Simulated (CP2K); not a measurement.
# CH3BrCl2Ga− (SMILES Cl[CH2][GaH-]([Cl])[Br]) at PM3

What is the vertical electron affinity of CH3BrCl2Ga− at PM3? 

The calculation is run with CP2K 2026.2.

### Step 1. The system as given

CH3BrCl2Ga−: 8 atoms, total charge -1, spin state singlet. SMILES: `Cl[CH2][GaH-]([Cl])[Br]`. The shape comes from GFN2-xTB, which is rough for such elements, and wasn't checked as a minimum. This is one conformer, not always the lowest.

Bond lengths: Cl1–C2 1.799 Å, C2–Ga3 2.066 Å, Ga3–Cl4 2.133 Å, Ga3–Br5 2.321 Å, C2–H6 1.095 Å, C2–H7 1.095 Å, Ga3–H8 1.583 Å. Some angles: Cl1–C2–Ga3 104.9°, C2–Ga3–Cl4 112.1°, C2–Ga3–Br5 108.6°, Cl4–Ga3–Br5 110.9°, Cl1–C2–H6 105.4°, Cl1–C2–H7 105.4°, Ga3–C2–H6 117.4°, Ga3–C2–H7 115.7°, C2–Ga3–H8 110.6°, Cl4–Ga3–H8 109.8°.

### Step 2. Energy and forces at PM3

Input file gas.inp:

```
&GLOBAL
 PROJECT gas
 RUN_TYPE ENERGY_FORCE
 PRINT_LEVEL MEDIUM
&END GLOBAL

&FORCE_EVAL
 METHOD QS
 &DFT
  CHARGE -1
  &QS
   METHOD PM3
   EPS_DEFAULT 1.0E-10
   &SE
    &COULOMB
     CUTOFF [angstrom] 50
     RC_RANGE [angstrom] 0
    &END COULOMB
    &EXCHANGE
     CUTOFF [angstrom] 50
     RC_RANGE [angstrom] 0
    &END EXCHANGE
   &END SE
  &END QS
  &POISSON
   PERIODIC NONE
   POISSON_SOLVER ANALYTIC
  &END POISSON
  &SCF
   SCF_GUESS ATOMIC
   EPS_SCF 1.0E-07
   MAX_SCF 50
   &OT
    MINIMIZER DIIS
    PRECONDITIONER FULL_ALL
   &END OT
   &OUTER_SCF
    EPS_SCF 1.0E-07
    MAX_SCF 10
   &END OUTER_SCF
  &END SCF
  &PRINT
   &MOMENTS
    PERIODIC F
    REFERENCE COM
    MAX_MOMENT 1
   &END MOMENTS
   &MO_CUBES
    NLUMO 5
    NHOMO -1
    WRITE_CUBE F
   &END MO_CUBES
   &HIRSHFELD OFF
   &END HIRSHFELD
  &END PRINT
 &END DFT
 &SUBSYS
  &CELL
   ABC 15.7 15.6 16
   PERIODIC NONE
  &END CELL
  &COORD
   UNIT bohr
   Cl    -3.4005811     0.3852207     2.4475544
   C     -0.0208626     0.4392101     2.0875804
   Ga     0.6034462    -0.4841856    -1.6549466
   Cl    -1.2852405    -3.8842943    -2.7143837
   Br    -0.7018821     2.8730451    -4.1583612
   H      0.5685619     2.3216419     2.7154231
   H      0.7028836    -0.9125676     3.4776252
   H      3.5336934    -0.7380703    -2.2004727
  &END COORD
  &TOPOLOGY
   &CENTER_COORDINATES
   &END CENTER_COORDINATES
  &END TOPOLOGY
 &END SUBSYS
 &PRINT
  &FORCES ON
  &END FORCES
 &END PRINT
&END FORCE_EVAL
```

Launch:

```
$ OMP_NUM_THREADS=1 cp2k.psmp gas.inp > gas.out
```

Output:

```text
CP2K| version string:                                       CP2K version 2026.2
 CP2K| Input file name                                                   gas.inp

 GLOBAL| Basis set file name                                           BASIS_SET
 GLOBAL| Potential file name                                           POTENTIAL
 GLOBAL| Coordinate file name                                      __STD_INPUT__
 GLOBAL| Method name                                                        CP2K
 GLOBAL| Project name                                                        gas
 GLOBAL| Run type                                                   ENERGY_FORCE
 GLOBAL| FFT library                                                       FFTW3
 GLOBAL| Diagonalization library                                       ScaLAPACK
 GLOBAL| Global print level                                               MEDIUM
 GLOBAL| Total number of message passing processes                             1
 GLOBAL| Number of threads for this process                                    1
 GLOBAL| CPU model name                                                  UNKNOWN

 CELL| Volume [angstrom^3]:                                          3918.720000
 CELL| Vector a [angstrom]:      15.700     0.000     0.000   |a| =    15.700000
 CELL| Vector b [angstrom]:       0.000    15.600     0.000   |b| =    15.600000
 CELL| Vector c [angstrom]:       0.000     0.000    16.000   |c| =    16.000000
 CELL| Angle (b,c), alpha [degree]:                                    90.000000
 CELL| Angle (a,c), beta  [degree]:                                    90.000000
 CELL| Angle (a,b), gamma [degree]:                                    90.000000
 CELL| Numerically orthorhombic:                                             YES
 CELL| Periodicity                                                          NONE

 GENERATE|  Preliminary Number of Bonds generated:                             0
 GENERATE|  Achieved consistency in connectivity generation.

                                   2008 - 2015

 SEMIEMPIRICAL|                             Coulomb Integral cutoff/taper values
 SEMIEMPIRICAL| Cutoff [a.u.]                                             94.486
 SEMIEMPIRICAL| Taper  [a.u.]                                             94.486
 SEMIEMPIRICAL| Range  [a.u.]                                              0.000

 SEMIEMPIRICAL|                            Exchange Integral cutoff/taper values
 SEMIEMPIRICAL| Cutoff [a.u.]                                             94.486
 SEMIEMPIRICAL| Taper  [a.u.]                                             94.486
 SEMIEMPIRICAL| Range  [a.u.]                                              0.000

 ATOMIC KIND INFORMATION

  1. Atomic kind: Cl                                    Number of atoms:       2

     Orbital Basis Set                                           Chlorine_STO-6G

       Number of orbital shell sets:                                           2
       Number of orbital shells:                                               2
       Number of primitive Cartesian functions:                               12
       Number of Cartesian basis functions:                                    4
       Number of spherical basis functions:                                    4
       Norm type:                                                              2

     AE Potential information for                                       Chlorine
       Gaussian exponent of the core charge distribution:               2.040608
       Electronic configuration (s p d ...):                       2   5   0   0

  2. Atomic kind: C                                     Number of atoms:       1

     Orbital Basis Set                                             Carbon_STO-6G

       Number of orbital shell sets:                                           2
       Number of orbital shells:                                               2
       Number of primitive Cartesian functions:                               12
       Number of Cartesian basis functions:                                    4
       Number of spherical basis functions:                                    4
       Norm type:                                                              2

     AE Potential information for                                         Carbon
       Gaussian exponent of the core charge distribution:               3.373250
       Electronic configuration (s p d ...):                       2   2   0   0

  3. Atomic kind: Ga                                    Number of atoms:       1

     Orbital Basis Set                                            Gallium_STO-6G

       Number of orbital shell sets:                                           2
       Number of orbital shells:                                               2
       Number of primitive Cartesian functions:                               12
       Number of Cartesian basis functions:                                    4
       Number of spherical basis functions:                                    4
       Norm type:                                                              2

     AE Potential information for                                        Gallium
       Gaussian exponent of the core charge distribution:               1.259763
       Electronic configuration (s p d ...):                       2   1   0   0

  4. Atomic kind: Br                                    Number of atoms:       1

     Orbital Basis Set                                            Bromine_STO-6G

       Number of orbital shell sets:                                           2
       Number of orbital shells:                                               2
       Number of primitive Cartesian functions:                               12
       Number of Cartesian basis functions:                                    4
       Number of spherical basis functions:                                    4
       Norm type:                                                              2

     AE Potential information for                                        Bromine
       Gaussian exponent of the core charge distribution:               1.538935
       Electronic configuration (s p d ...):                       2   5   0   0

  5. Atomic kind: H                                     Number of atoms:       3

     Orbital Basis Set                                           Hydrogen_STO-6G

       Number of orbital shell sets:                                           1
       Number of orbital shells:                                               1
       Number of primitive Cartesian functions:                                6
       Number of Cartesian basis functions:                                    1
       Number of spherical basis functions:                                    1
       Norm type:                                                              2

     AE Potential information for                                       Hydrogen
       Gaussian exponent of the core charge distribution:              12.500000
       Electronic configuration (s p d ...):                       1   0   0   0

 MOLECULE KIND INFORMATION

 All atoms are their own molecule, skipping detailed information

 TOTAL NUMBERS AND MAXIMUM NUMBERS

  Total number of            - Atomic kinds:                                   5
                             - Atoms:                                          8
                             - Shell sets:                                    13
                             - Shells:                                        13
                             - Primitive Cartesian functions:                 78
                             - Cartesian basis functions:                     23
                             - Spherical basis functions:                     23

  Maximum angular momentum of the orbital basis functions:                     1

 MODULE QUICKSTEP: ATOMIC COORDINATES IN ANGSTROM

   Atom Kind Element         X             Y             Z       Z(eff)     Mass
      1    1 Cl   17      6.015270      8.271415      9.475305   7.0000  35.4530
      2    2 C     6      7.803740      8.299985      9.284815   4.0000  12.0107
      3    3 Ga   31      8.134110      7.811345      7.304355   3.0000  69.7230
[... 4 lines of this table left out ...]
      8    5 H     1      9.684730      7.676995      7.015675   1.0000   1.0079

 SCF PARAMETERS         Density guess:                                    ATOMIC
                        --------------------------------------------------------
                        max_scf:                                              50
                        max_scf_history:                                       0
                        max_diis:                                              4
                        --------------------------------------------------------
                        eps_scf:                                        1.00E-07
                        eps_scf_history:                                0.00E+00
                        eps_diis:                                       0.00E+00
                        eps_eigval:                                     1.00E-05
                        --------------------------------------------------------
                        level_shift [a.u.]:                             0.000000
                        --------------------------------------------------------
                        Outer loop SCF in use
                        No variables optimised in outer loop
                        eps_scf                                         1.00E-07
                        max_scf                                               10
                        No outer loop optimization
                        step_size                                       5.00E-01

 PW_GRID| Information for grid number                                          1
 PW_GRID| Cutoff [a.u.]                                                      1.0
 PW_GRID| spherical cutoff:                                                   NO
 PW_GRID|   Bounds   1             -7       7                Points:          15
 PW_GRID|   Bounds   2             -7       7                Points:          15
 PW_GRID|   Bounds   3             -7       7                Points:          15
 PW_GRID| Volume element (a.u.^3)   7.836         Volume (a.u.^3)     26444.8337
 PW_GRID| Grid span                                                    FULLSPACE

 POISSON| Solver                                                        ANALYTIC
 POISSON| Periodicity                                                       NONE

 Extrapolation method: initial_guess

 Number of electrons:                                                         32
 Number of occupied orbitals:                                                 16
 Number of molecular orbitals:                                                16

 Number of orbital functions:                                                 23
 Number of independent orbital functions:                                     23

 SCF WAVEFUNCTION OPTIMIZATION

  ----------------------------------- OT ---------------------------------------
  Minimizer      : DIIS                : direct inversion
                                         in the iterative subspace
                                         using   7 DIIS vectors
                                         safer DIIS on
  Preconditioner : FULL_ALL            : diagonalization, state selective
  Precond_solver : DEFAULT
  stepsize       :    0.15000000                  energy_gap     :    0.08000000
  eps_taylor     :   0.10000E-15                  max_taylor     :             4
  ----------------------------------- OT ---------------------------------------

  Step     Update method      Time    Convergence         Total energy    Change
  ------------------------------------------------------------------------------
     1 OT DIIS     0.15E+00    0.0     0.31915199       -40.7842293004 -4.08E+01
     2 OT DIIS     0.15E+00    0.0     0.19860902       -43.3306400891 -2.55E+00
     3 OT DIIS     0.15E+00    0.0     0.10445924       -43.9719786954 -6.41E-01
[... 46 lines of this table left out ...]
    50 OT DIIS     0.15E+00    0.0     0.00000020       -44.7336708454 -6.98E-12

  Leaving inner SCF loop after reaching    50 steps.

  Core-core repulsion energy [eV]:                           1777.05000088300631
  Core Hamiltonian energy [eV]:                             -1933.62560637349134
  Two-electron integral energy [eV]:                        -2121.37896639084920
  Electronic energy [eV]:                                   -2994.31508956891594

  Total energy [eV]:                                        -1217.26508868590963

  Atomic reference energy [eV]:                              1211.40607713920167
  Heat of formation [kcal/mol]:                              -135.11202672540625

  outer SCF iter =    1 RMS gradient =   0.20E-06 energy =        -44.7336708454

  ----------------------------------- OT ---------------------------------------
  Minimizer      : DIIS                : direct inversion
                                         in the iterative subspace
                                         using   7 DIIS vectors
                                         safer DIIS on
  Preconditioner : FULL_ALL            : diagonalization, state selective
  Precond_solver : DEFAULT
  stepsize       :    0.15000000                  energy_gap     :    0.08000000
  eps_taylor     :   0.10000E-15                  max_taylor     :             4
  ----------------------------------- OT ---------------------------------------

  Step     Update method      Time    Convergence         Total energy    Change
  ------------------------------------------------------------------------------
     1 OT DIIS     0.15E+00    0.0     0.00000035       -44.7336708454 -4.92E-12
     2 OT DIIS     0.15E+00    0.0     0.00000023       -44.7336708454 -5.64E-12
     3 OT DIIS     0.15E+00    0.0     0.00000007       -44.7336708454 -4.49E-12

  *** SCF run converged in     3 steps ***

  Core-core repulsion energy [eV]:                           1777.05000088300631
  Core Hamiltonian energy [eV]:                             -1933.62552602137407
  Two-electron integral energy [eV]:                        -2121.37912709590273
  Electronic energy [eV]:                                   -2994.31508956932521

  Total energy [eV]:                                        -1217.26508868631913

  Atomic reference energy [eV]:                              1211.40607713920167
  Heat of formation [kcal/mol]:                              -135.11202673484985

  outer SCF iter =    2 RMS gradient =   0.72E-07 energy =        -44.7336708454
  outer SCF loop converged in   2 iterations or   53 steps

 POPULATION ANALYSIS

  # Atom   Element   Kind        Atomic population                    Net charge
       1      Cl        1                 7.102087                     -0.102087
       4      Cl        1                 7.588035                     -0.588035
       2      C         2                 4.279254                     -0.279254
[... 4 lines of this table left out ...]
       8      H         5                 1.086898                     -0.086898
 # Total charge                          32.000000                     -1.000000

 SE_DIPOLE| Dipole type                                             non-periodic
 SE_DIPOLE| Moment [a.u.]          -0.80123116      -0.59966868      -1.19647221
 SE_DIPOLE| Moment [Debye]         -2.03652627      -1.52420560      -3.04112872
 SE_DIPOLE| Derivative [a.u.]       0.00000000       0.00000000       0.00000000

 *** WARNING in qs_scf_post_se.F:140 :: Printing of MO cube files not ***
 *** implemented for Semi-Empirical method.                           ***

 ENERGY| Total FORCE_EVAL ( QS ) energy [hartree]            -44.733670845374640

 FORCES| Atomic forces [hartree/bohr]
 FORCES|   Atom     x               y               z               |f|
 FORCES|      1  1.69244489E-02 -2.86851591E-03 -1.40413006E-02   2.21770935E-02
 FORCES|      2 -2.16763412E-02 -1.65745862E-03 -2.91765083E-03   2.19345304E-02
 FORCES|      3 -4.21719347E-03  9.79753082E-03  5.24936472E-02   5.35664011E-02
[... 5 lines of this table left out ...]
 FORCES| Sum     5.10008702E-16 -2.49800181E-16 -8.04911693E-16
 FORCES| Total atomic force                                       9.85084686E-16

 MEMORY| Estimated peak process memory [MiB]                                 139

 -------------------------------------------------------------------------------
 ----                             MULTIGRID INFO                            ----
 -------------------------------------------------------------------------------
 total grid count     :          2970              cutoff [a.u.]            1.00

 -------------------------------------------------------------------------------
 -                                                                             -
 -                                T I M I N G                                  -
 -                                                                             -
 -------------------------------------------------------------------------------
 SUBROUTINE                       CALLS  ASD         SELF TIME        TOTAL TIME
                                MAXIMUM       AVERAGE  MAXIMUM  AVERAGE  MAXIMUM
 CP2K                                 1  1.0    0.004    0.004    0.632    0.632
 qs_forces                            1  2.0    0.000    0.000    0.619    0.619
 qs_energies                          1  3.0    0.000    0.000    0.616    0.616
 scf_env_do_scf                       1  4.0    0.000    0.000    0.612    0.612
 scf_env_do_scf_inner_loop           53  5.0    0.004    0.004    0.596    0.596
 qs_scf_new_mos                      53  6.0    0.001    0.001    0.539    0.539
 qs_scf_loop_do_ot                   53  7.0    0.000    0.000    0.538    0.538
 ot_scf_mini                         53  8.0    0.001    0.001    0.514    0.514
 dbcsr_multiply_generic            1158 11.3    0.030    0.030    0.467    0.467
 ot_mini                             53  9.0    0.000    0.000    0.350    0.350
 qs_ot_get_derivative                53 10.0    0.000    0.000    0.271    0.271
 qs_ot_get_derivative_diag           49 11.0    0.001    0.001    0.201    0.201
 make_m2s                          2316 12.3    0.014    0.014    0.184    0.184
 multiply_cannon                   1158 12.3    0.081    0.081    0.138    0.138
 qs_ot_get_p                         55  8.9    0.000    0.000    0.121    0.121
 -------------------------------------------------------------------------------

 -------------------------------------------------------------------------------
```

It took 1.1 s on 1 thread of Arm Neoverse N1, shared host; peak memory 0.14 GiB.

(Continued in part 2 of 2.)
